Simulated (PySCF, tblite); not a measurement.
# C₇H₆O₄S: Lewis adducts, part 2 of 3

tblite 0.8.0 and PySCF 2.14.0. Atoms count from 0. Earlier steps stand in the parts before.

## (7) Vibrational analysis with GFN2-xTB

The job: settings as JSON, then the geometry in Å.

```
{"job": {"kind": "ir", "xc": "GFN2-xTB", "basis": "xTB"}, "charge": -1, "multiplicity": 1}
O     -0.073379    -3.299964     0.350719
C      0.531857    -2.163018     0.552469
C     -0.262004    -0.896596     0.224471
C     -1.606310    -1.045999    -0.143320
C     -2.396309     0.033486    -0.458582
C     -1.867752     1.325243    -0.432767
C     -0.540584     1.499159    -0.077797
C      0.232662     0.402874     0.247525
S      1.914653     0.753577     0.660766
O      2.350823     0.195674     1.901416
O      2.170892     2.165603     0.462983
O      2.769823     0.011093    -0.518390
H      1.499278    -2.035973    -0.020319
H     -1.963405    -2.067025    -0.164401
H     -3.433604    -0.111241    -0.733749
H     -2.481231     2.177488    -0.689333
H     -0.081805     2.475792    -0.047589
H      2.722173     0.564459    -1.298472
H      0.846242    -1.983217     1.626936
```

Output:

```text
mode    cm-1     km/mol
  1      45.6      2.91
  2      77.2     15.99
  3      92.3      9.66
  4     118.5      2.16
  5     141.8      9.18
  6     175.8     78.96
  7     198.0      2.62
  8     257.8     10.49
  9     279.7      1.95
 10     318.5     18.51
 11     372.9      6.83
 12     376.7     13.85
 13     428.7     37.62
 14     461.3      8.39
 15     476.8     44.95
 16     540.6    235.43
 17     587.3      5.31
 18     621.2      4.23
 19     671.3     94.08
 20     709.5    286.35
 21     745.4      9.28
 22     761.8     15.61
 23     847.3      0.40
 24     886.6    138.86
 25     893.5      1.12
 26     905.0      5.83
 27     922.3      2.01
 28    1001.2     21.06
 29    1057.3     13.37
 30    1096.2    144.62
 31    1118.7    344.71
 32    1152.8     40.87
 33    1171.2      2.03
 34    1198.9    212.76
 35    1213.3     10.41
 36    1224.4     38.50
 37    1248.2    328.73
 38    1303.3     10.18
 39    1350.3     16.43
 40    1404.8     18.96
 41    1406.3      2.79
 42    1433.6     15.39
 43    1484.2     19.11
 44    1583.6    254.27
 45    2377.3    260.20
 46    2478.8    488.53
 47    3037.7     59.45
 48    3059.9     52.89
 49    3063.1     43.19
 50    3089.4     29.15
 51    3621.3     21.60
ZPE 329.506  H(298)-E 363.414  G(298)-E 231.218 kJ/mol  S 443.39 J/(mol K)
```

The strongest bands and the atoms that carry them (share of the mass-weighted mode):

| cm⁻¹ | km/mol | atoms |
| --- | --- | --- |
| 541 | 235.4 | S8 33 %, O10 20 %, O9 16 % |
| 710 | 286.4 | S8 37 %, O11 26 % |
| 1119 | 344.7 | O10 27 %, S8 19 %, O9 14 %, C7 10 % |
| 1199 | 212.8 | C1 41 %, O0 26 %, H18 11 % |
| 1248 | 328.7 | S8 42 %, O9 40 %, O10 13 % |
| 1584 | 254.3 | C4 25 %, C3 21 %, C7 20 %, C6 20 % |
| 2377 | 260.2 | H18 60 %, H12 33 % |
| 2479 | 488.5 | H12 62 %, H18 35 % |

## (8) Geometry optimisation at PBE0-D3(BJ)/ma-def2-SVP

This step treats C₇H₇O₄S−, `O=S(=O)(O)c1ccccc1C[O-]`.

The job, as its differences from that of step 7:

```diff
@@ -1,2 +1,2 @@
-{"job": {"kind": "ir", "xc": "GFN2-xTB", "basis": "xTB"}, "charge": -1, "multiplicity": 1}
+{"job": {"xc": "PBE0", "basis": "ma-def2-SVP", "d3": "d3bj", "grid": 1, "kind": "geom"}, "charge": -1, "multiplicity": 1}
 O     -0.073379    -3.299964     0.350719
```

Output:

```text
step   0  E = -968.71923064  max force = 0.025073
step   1  E = -968.72408708  max force = 0.004610
step   2  E = -968.72436907  max force = 0.001908
step   3  E = -968.72444266  max force = 0.000768
step   4  E = -968.72451772  max force = 0.001558
step   5  E = -968.72453898  max force = 0.000623
step   6  E = -968.72454790  max force = 0.000084
optimisation converged
```

Wall time 4.7 min (1 thread of Arm Neoverse V1, shared host); peak memory 1.6 GiB.

Along the way:

| step | energy from step 0 (eV) | largest force component (eV/Å) |
| --- | --- | --- |
| 0 | 0.0000 | 1.2893 |
| 1 | -0.1322 | 0.2371 |
| 2 | -0.1398 | 0.0981 |
| 3 | -0.1418 | 0.0395 |
| 4 | -0.1439 | 0.0801 |
| 5 | -0.1444 | 0.0320 |
| 6 | -0.1447 | 0.0043 |

Distances of close pairs at the start and the end, largest changes first:

| bond | before (Å) | after (Å) | change (Å) |
| --- | --- | --- | --- |
| C6–C7 | 1.380 | 1.403 | +0.022 |
| S8–O9 | 1.429 | 1.450 | +0.022 |
| C3–H13 | 1.082 | 1.099 | +0.017 |
| C1–C2 | 1.530 | 1.546 | +0.016 |
| S8–O10 | 1.449 | 1.465 | +0.016 |
| C2–C7 | 1.391 | 1.406 | +0.015 |
| O0–C1 | 1.304 | 1.319 | +0.015 |
| C3–C4 | 1.374 | 1.389 | +0.015 |

The final coordinates are the input of the step that follows.

| at the end point | value |
| --- | --- |
| point group (found at 0.08 Å tolerance) | C1 |
| rotational constants (GHz, main isotopes) | 1.176, 0.753, 0.509 |

## (9) Single point (C7H7O4S−): wB97X-D3(BJ)/ma-def2-SVP

Geometry: PBE0-D3(BJ)/ma-def2-SVP.

The job: settings as JSON, then the geometry in Å.

```
{"job": {"kind": "sp", "xc": "wB97X", "basis": "ma-def2-SVP", "d3": "d3bj", "grid": 2}, "charge": -1, "multiplicity": 1}
O     -0.184064    -3.294603     0.361426
C      0.505808    -2.196370     0.601603
C     -0.223609    -0.890037     0.210428
C     -1.533581    -1.063811    -0.261742
C     -2.329478     0.010332    -0.640263
C     -1.838271     1.318997    -0.571474
C     -0.538999     1.532449    -0.122133
C      0.245836     0.434362     0.259302
S      1.886411     0.827553     0.809701
O      2.243749     0.180317     2.057287
O      2.087972     2.270651     0.661941
O      2.842894     0.104927    -0.307957
H      1.506426    -2.117894     0.077763
H     -1.837206    -2.119666    -0.292422
H     -3.349620    -0.165737    -0.997715
H     -2.459263     2.168978    -0.866723
H     -0.118609     2.537707    -0.058294
H      2.593780     0.450165    -1.177306
H      0.785521    -2.015176     1.682938
```

Output:

```text
coarse grid: 17912 points
cycle   1  E = -969.0481688364  dE =  3.213e+00  |g| = 1.482e+00  |ddm| = 1.433e+01
cycle   2  E = -966.8276207853  dE =  2.221e+00  |g| = 3.071e+00  |ddm| = 6.273e+01
cycle   3  E = -969.3700164634  dE = -2.542e+00  |g| = 7.727e-01  |ddm| = 5.972e+01
cycle   4  E = -969.5008324586  dE = -1.308e-01  |g| = 1.773e-01  |ddm| = 4.431e+00
cycle   5  E = -969.5105562505  dE = -9.724e-03  |g| = 6.805e-02  |ddm| = 3.426e+00
cycle   6  E = -969.5115742724  dE = -1.018e-03  |g| = 2.801e-02  |ddm| = 1.372e+00
cycle   7  E = -969.5117803964  dE = -2.061e-04  |g| = 9.359e-03  |ddm| = 2.141e-01
cycle   8  E = -969.5118148072  dE = -3.441e-05  |g| = 4.364e-03  |ddm| = 6.368e-02
cycle   9  E = -969.5118298551  dE = -1.505e-05  |g| = 1.841e-03  |ddm| = 4.436e-02
cycle  10  E = -969.5118339220  dE = -4.067e-06  |g| = 9.368e-04  |ddm| = 3.438e-02
final grid: 172640 points
cycle  11  E = -969.6589606887  dE = -3.927e-05  |g| = 8.275e-03  |ddm| = 2.771e-01
cycle  12  E = -969.6589574438  dE =  3.245e-06  |g| = 9.673e-03  |ddm| = 9.576e-02
cycle  13  E = -969.6589742793  dE = -1.684e-05  |g| = 8.195e-04  |ddm| = 7.317e-02
cycle  14  E = -969.6589744485  dE = -1.692e-07  |g| = 3.156e-04  |ddm| = 3.943e-03
cycle  15  E = -969.6589744942  dE = -4.564e-08  |g| = 1.280e-04  |ddm| = 6.772e-03
cycle  16  E = -969.6589745029  dE = -8.775e-09  |g| = 4.577e-05  |ddm| = 2.122e-03
converged SCF energy = -969.6589745029
```

Run time: 35 s. Hardware: 1 thread of Arm Neoverse V1, shared host; peak memory 1.3 GiB.

## (10) Single point (C₇H₇O₄S−): wB97X-D3(BJ)/ma-def2-SVP in dichloromethane

Geometry: PBE0-D3(BJ)/ma-def2-SVP.

The job, as its differences from that of step 9:

```diff
@@ -1,2 +1,2 @@
-{"job": {"kind": "sp", "xc": "wB97X", "basis": "ma-def2-SVP", "d3": "d3bj", "grid": 2}, "charge": -1, "multiplicity": 1}
+{"job": {"kind": "sp", "xc": "wB97X", "basis": "ma-def2-SVP", "d3": "d3bj", "grid": 2, "solvent": "dichloromethane"}, "charge": -1, "multiplicity": 1}
 O     -0.184064    -3.294603     0.361426
```

Output:

```text
final grid: 172640 points
cycle   1  E = -969.7522104258  dE = -5.392e-03  |g| = 5.360e-02  |ddm| = 6.877e+00
cycle   2  E = -969.7526115957  dE = -4.012e-04  |g| = 5.336e-02  |ddm| = 1.222e+00
cycle   3  E = -969.7532099160  dE = -5.983e-04  |g| = 8.555e-03  |ddm| = 3.553e-01
cycle   4  E = -969.7532540173  dE = -4.410e-05  |g| = 5.176e-03  |ddm| = 2.661e-01
cycle   5  E = -969.7532635233  dE = -9.506e-06  |g| = 1.010e-03  |ddm| = 8.071e-02
cycle   6  E = -969.7532643318  dE = -8.084e-07  |g| = 4.892e-04  |ddm| = 1.933e-02
cycle   7  E = -969.7532644788  dE = -1.470e-07  |g| = 2.753e-04  |ddm| = 6.651e-03
cycle   8  E = -969.7532645289  dE = -5.013e-08  |g| = 8.703e-05  |ddm| = 3.800e-03
cycle   9  E = -969.7532645364  dE = -7.465e-09  |g| = 3.965e-05  |ddm| = 1.880e-03
converged SCF energy = -969.7532645364
```

Run time: 32 s. Hardware: 1 thread of Arm Neoverse V1, shared host; peak memory 1.6 GiB.

## (11) Single point (C7H6O4S): wB97X-D3(BJ)/ma-def2-SVP in dichloromethane

Geometry: PBE0-D3(BJ)/ma-def2-SVP.

The job: settings as JSON, then the geometry in Å.

```
{"job": {"kind": "sp", "xc": "wB97X", "basis": "ma-def2-SVP", "d3": "d3bj", "grid": 2, "solvent": "dichloromethane"}, "charge": 0, "multiplicity": 1}
O      0.093378    -3.234810     0.339000
C      0.574527    -2.130050     0.391698
C     -0.241678    -0.901507     0.140116
C     -1.596527    -1.070623    -0.158406
C     -2.418791     0.023551    -0.411143
C     -1.893838     1.314070    -0.375408
C     -0.543730     1.511081    -0.087789
C      0.267584     0.408919     0.168816
S      1.968005     0.753377     0.572210
O      2.332404     0.040279     1.777607
O      2.196714     2.181624     0.418644
O      2.763426     0.001832    -0.632921
H      1.647907    -1.985440     0.631874
H     -1.982928    -2.092291    -0.183773
H     -3.476005    -0.131156    -0.637588
H     -2.534113     2.177002    -0.571055
H     -0.112005     2.512878    -0.052329
H      2.923332     0.640202    -1.345589
```

Output:

```text
final grid: 167272 points
cycle   1  E = -969.0456328119  dE = -1.778e-03  |g| = 3.763e-02  |ddm| = 1.723e+00
cycle   2  E = -969.0456790034  dE = -4.619e-05  |g| = 4.121e-02  |ddm| = 3.048e-01
cycle   3  E = -969.0459968167  dE = -3.178e-04  |g| = 5.544e-03  |ddm| = 1.603e-01
cycle   4  E = -969.0460111813  dE = -1.436e-05  |g| = 2.536e-03  |ddm| = 8.072e-02
cycle   5  E = -969.0460136986  dE = -2.517e-06  |g| = 6.865e-04  |ddm| = 2.581e-02
cycle   6  E = -969.0460139982  dE = -2.996e-07  |g| = 2.438e-04  |ddm| = 8.870e-03
cycle   7  E = -969.0460140459  dE = -4.763e-08  |g| = 1.855e-04  |ddm| = 2.592e-03
cycle   8  E = -969.0460140615  dE = -1.562e-08  |g| = 3.761e-05  |ddm| = 1.409e-03
cycle   9  E = -969.0460140635  dE = -2.035e-09  |g| = 2.091e-05  |ddm| = 3.438e-04
converged SCF energy = -969.0460140635
```

It took 29 s on 1 thread of Arm Neoverse V1, shared host; peak memory 1.6 GiB.

## (12) Optimising the geometry with GFN2-xTB

This step treats C8H9O4S−, `C[C@H]([O-])c1ccccc1S(=O)(=O)O`.

The job: settings as JSON, then the geometry in Å.

```
{"job": {"kind": "relax", "xc": "GFN2-xTB", "basis": "xTB"}, "charge": -1, "multiplicity": 1}
O      0.109600    -3.240900     0.333700
C      0.563800    -2.121400     0.368700
C     -0.224200    -0.909100     0.143300
C     -1.599000    -1.056000    -0.179000
C     -2.422000     0.019700    -0.399800
C     -1.904800     1.312300    -0.384200
C     -0.543300     1.516900    -0.098800
C      0.279000     0.417900     0.173800
S      1.977000     0.746500     0.571000
O      2.323000     0.037600     1.782900
O      2.189800     2.177700     0.411800
O      2.755000    -0.004900    -0.633000
H      1.636700    -1.983100     0.648500
H     -1.975500    -2.094200    -0.192600
H     -3.483500    -0.114200    -0.637100
H     -2.540500     2.178900    -0.550100
H     -0.110800     2.519100    -0.049300
H      2.919800     0.628800    -1.349100
C      0.776900    -2.444800    -1.085000
H      1.864800    -2.632400    -1.295600
H      0.194000    -3.346200    -1.370000
H      0.431400    -1.595200    -1.722700
```

Output:

```text
step      E/eV     max force
  0   -1122.59479   14.896
  1   -1124.67219    5.836
  2   -1125.40498    3.792
  3   -1126.09229    1.802
  4   -1126.25472    1.264
  5   -1126.36382    1.458
  6   -1126.43886    1.009
  7   -1126.49524    0.565
  8   -1126.51925    0.364
  9   -1126.53062    0.368
 10   -1126.54116    0.237
 11   -1126.54873    0.246
 12   -1126.55553    0.247
 13   -1126.56134    0.203
 14   -1126.56644    0.205
 15   -1126.57009    0.159
 16   -1126.57297    0.177
 17   -1126.57578    0.176
 18   -1126.57857    0.164
 19   -1126.58146    0.139
 20   -1126.58459    0.133
 21   -1126.58795    0.151
 22   -1126.59110    0.157
 23   -1126.59343    0.112
 24   -1126.59505    0.106
 25   -1126.59643    0.084
 26   -1126.59781    0.106
 27   -1126.59919    0.083
 28   -1126.60055    0.099
 29   -1126.60202    0.117
 30   -1126.60393    0.129
 31   -1126.60665    0.172
 32   -1126.61027    0.175
 33   -1126.61445    0.208
 34   -1126.61879    0.162
 35   -1126.62300    0.177
 36   -1126.62740    0.190
 37   -1126.63299    0.192
 38   -1126.64017    0.242
 39   -1126.64808    0.203
 40   -1126.65448    0.187
 41   -1126.65358    0.304
 42   -1126.66006    0.118
 43   -1126.66164    0.090
 44   -1126.66440    0.082
 45   -1126.66589    0.092
 46   -1126.66757    0.087
 47   -1126.66896    0.072
 48   -1126.67022    0.069
 49   -1126.67129    0.094
 50   -1126.67217    0.075
 51   -1126.67326    0.074
 52   -1126.67481    0.071
 53   -1126.67670    0.091
 54   -1126.67913    0.119
 55   -1126.68224    0.127
 56   -1126.68584    0.122
 57   -1126.68934    0.108
 58   -1126.69084    0.231
 59   -1126.69284    0.197
 60   -1126.69559    0.096
 61   -1126.69756    0.084
 62   -1126.69985    0.073
 63   -1126.70112    0.069
 64   -1126.70262    0.077
 65   -1126.70385    0.065
 66   -1126.70482    0.053
 67   -1126.70562    0.056
 68   -1126.70668    0.071
 69   -1126.70786    0.070
 70   -1126.70900    0.077
 71   -1126.71000    0.071
 72   -1126.71090    0.065
 73   -1126.71177    0.056
 74   -1126.71243    0.055
 75   -1126.71300    0.051
 76   -1126.71353    0.054
 77   -1126.71414    0.061
 78   -1126.71489    0.069
 79   -1126.71583    0.069
 80   -1126.71689    0.067
 81   -1126.71792    0.058
 82   -1126.71872    0.057
 83   -1126.71933    0.046
 84   -1126.71987    0.046
 85   -1126.72053    0.055
 86   -1126.72129    0.057
 87   -1126.72217    0.075
 88   -1126.72311    0.074
 89   -1126.72414    0.067
 90   -1126.72515    0.064
 91   -1126.72604    0.060
 92   -1126.72662    0.051
 93   -1126.72700    0.040
 94   -1126.72725    0.036
 95   -1126.72752    0.031
 96   -1126.72779    0.029
 97   -1126.72808    0.033
 98   -1126.72833    0.032
 99   -1126.72854    0.031
100   -1126.72878    0.036
101   -1126.72908    0.043
102   -1126.72942    0.050
103   -1126.72977    0.046
104   -1126.73011    0.037
105   -1126.73046    0.043
106   -1126.73081    0.037
107   -1126.73113    0.040
108   -1126.73145    0.045
109   -1126.73180    0.042
110   -1126.73236    0.046
111   -1126.73301    0.058
112   -1126.73368    0.071
113   -1126.73432    0.086
114   -1126.73510    0.093
115   -1126.73607    0.107
116   -1126.73736    0.083
117   -1126.73844    0.097
118   -1126.73955    0.054
119   -1126.74009    0.047
120   -1126.74072    0.050
121   -1126.74115    0.045
122   -1126.74153    0.046
123   -1126.74178    0.037
124   -1126.74198    0.044
125   -1126.74216    0.031
126   -1126.74232    0.027
127   -1126.74251    0.038
128   -1126.74273    0.041
129   -1126.74313    0.044
130   -1126.74358    0.055
131   -1126.74404    0.049
132   -1126.74441    0.042
133   -1126.74481    0.049
134   -1126.74528    0.053
135   -1126.74485    0.129
136   -1126.74622    0.064
137   -1126.74664    0.047
138   -1126.74796    0.067
139   -1126.74855    0.068
140   -1126.74979    0.055
141   -1126.75034    0.099
142   -1126.75050    0.059
143   -1126.75110    0.051
144   -1126.75142    0.049
145   -1126.75194    0.048
146   -1126.75214    0.040
147   -1126.75239    0.043
148   -1126.75259    0.040
149   -1126.75279    0.035
150   -1126.75302    0.040
151   -1126.75328    0.035
152   -1126.75349    0.035
153   -1126.75365    0.031
154   -1126.75379    0.025
155   -1126.75391    0.022
156   -1126.75405    0.025
157   -1126.75421    0.025
158   -1126.75437    0.029
159   -1126.75451    0.029
160   -1126.75465    0.033
161   -1126.75479    0.035
162   -1126.75492    0.025
163   -1126.75500    0.018
164   -1126.75505    0.016
165   -1126.75510    0.019
166   -1126.75516    0.018
167   -1126.75524    0.022
168   -1126.75531    0.020
169   -1126.75538    0.015
170   -1126.75544    0.017
171   -1126.75549    0.015
172   -1126.75553    0.012
173   -1126.75557    0.014
174   -1126.75560    0.015
175   -1126.75564    0.017
176   -1126.75569    0.017
177   -1126.75573    0.012
178   -1126.75576    0.011
179   -1126.75579    0.013
180   -1126.75583    0.012
181   -1126.75585    0.010
```

Along the way: (not every step is listed)

| step | energy from step 0 (eV) | largest force (eV/Å) |
| --- | --- | --- |
| 0 | 0.0000 | 14.8958 |
| 1 | -2.0774 | 5.8357 |
| 2 | -2.8102 | 3.7922 |
| 3 | -3.4975 | 1.8024 |
| 4 | -3.6599 | 1.2636 |
| 5 | -3.7690 | 1.4578 |
| 6 | -3.8441 | 1.0090 |
| 7 | -3.9004 | 0.5647 |
| 8 | -3.9245 | 0.3643 |
| 24 | -4.0003 | 0.1059 |
| 40 | -4.0597 | 0.1870 |
| 56 | -4.0910 | 0.1218 |
| 72 | -4.1161 | 0.0652 |
| 88 | -4.1283 | 0.0744 |
| 104 | -4.1353 | 0.0370 |
| 120 | -4.1459 | 0.0505 |
| 136 | -4.1514 | 0.0645 |
| 152 | -4.1587 | 0.0349 |
| 168 | -4.1605 | 0.0201 |
| 176 | -4.1609 | 0.0173 |
| 177 | -4.1609 | 0.0121 |
| 178 | -4.1610 | 0.0108 |
| 179 | -4.1610 | 0.0129 |
| 180 | -4.1610 | 0.0124 |
| 181 | -4.1611 | 0.0099 |

Distances of close pairs at the start and the end, largest changes first:

| bond | before (Å) | after (Å) | change (Å) |
| --- | --- | --- | --- |
| O0–C1 | 1.209 | 1.341 | +0.133 |
| C1–C18 | 1.504 | 1.549 | +0.044 |
| C1–C2 | 1.463 | 1.501 | +0.037 |
| C18–H19 | 1.124 | 1.088 | -0.036 |
| S8–O11 | 1.618 | 1.652 | +0.033 |
| C5–C6 | 1.406 | 1.378 | -0.028 |
| C18–H21 | 1.117 | 1.090 | -0.027 |
| C3–H13 | 1.104 | 1.080 | -0.025 |

The end geometry stands in the next job.

(Part 2 of 3 ends here.)
